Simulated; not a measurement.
**Nb2C: element swaps in one structure**

Computed with an electronic-structure code (DFT PBE, scalar-relativistic, plane waves, PAW, unless a step's input says otherwise).

## (1) The structure to begin with

The structure is trigonal, space group P-3m1 (No. 164). The conventional cell has a = 3.137 Å, b = 3.137 Å, c = 4.988 Å, α = 90.00°, β = 90.00°, γ = 120.00°. Around Nb (site symmetry 3m) lie 3 C at 2.20 Å. C (site symmetry -3m) is surrounded by 6 Nb at 2.20 Å.

As a file:

```cif
data_structure
_symmetry_space_group_name_H-M 'P 1'
_symmetry_Int_Tables_number 1
_cell_length_a 3.1374
_cell_length_b 3.1374
_cell_length_c 4.9884
_cell_angle_alpha 90.000
_cell_angle_beta 90.000
_cell_angle_gamma 120.000
_cell_volume 42.52
loop_
_atom_site_label
_atom_site_type_symbol
_atom_site_fract_x
_atom_site_fract_y
_atom_site_fract_z
_atom_site_occupancy
Nb1 Nb 0.66667 0.33333 0.75041 1
Nb2 Nb 0.33333 0.66667 0.24959 1
C1 C 0.00000 0.00000 0.00000 1
```

It goes back to a database entry, which need not be the stable form.

It is the result of an earlier relaxation at this level (volume 14.17 Å³/atom; gap on the mesh: none (metal)).

## (2) The substitution C → Si, Nb → V

The start of V2Si: fractional positions of relaxed Nb2C, cell scaled by 1.022 to suit the new radii. Atoms that may carry a moment start with parallel spins.

## (3) Quick check of gap, pressure and forces (V2Si)

Input file input.yaml:

```yaml
crystal:
  lattice:
    - [3.2052897751, 0.0, 0.0]
    - [-1.6026448876, 2.7758623717, 0.0]
    - [0.0, 0.0, 5.0964537391]
  atoms:
    - { symbol: V, position: [0.6666666667, 0.3333333333, 0.7504118684], spin: 2.0 }
    - { symbol: V, position: [0.3333333333, 0.6666666667, 0.2495881316], spin: 2.0 }
    - { symbol: Si, position: [0.0, 0.0, 0.0] }
basis:
  ecutwfc: 420
kpoints:
  mp_grid: { grid: [6, 6, 4] }
hamiltonian:
  xc: pbe
scf:
  occupations: { method: gaussian, width: 0.1 }
  lower_state_search: "off"
output:
  forces: true
  stress: true
  eigenvalues: true
  populations: true
magnetization:
  spin_polarized: true
```

Q: Estimate wall time and peak memory on 1 thread of an Arm CPU, shared host.

About 5.5 s, with a peak of 0.31 GiB.
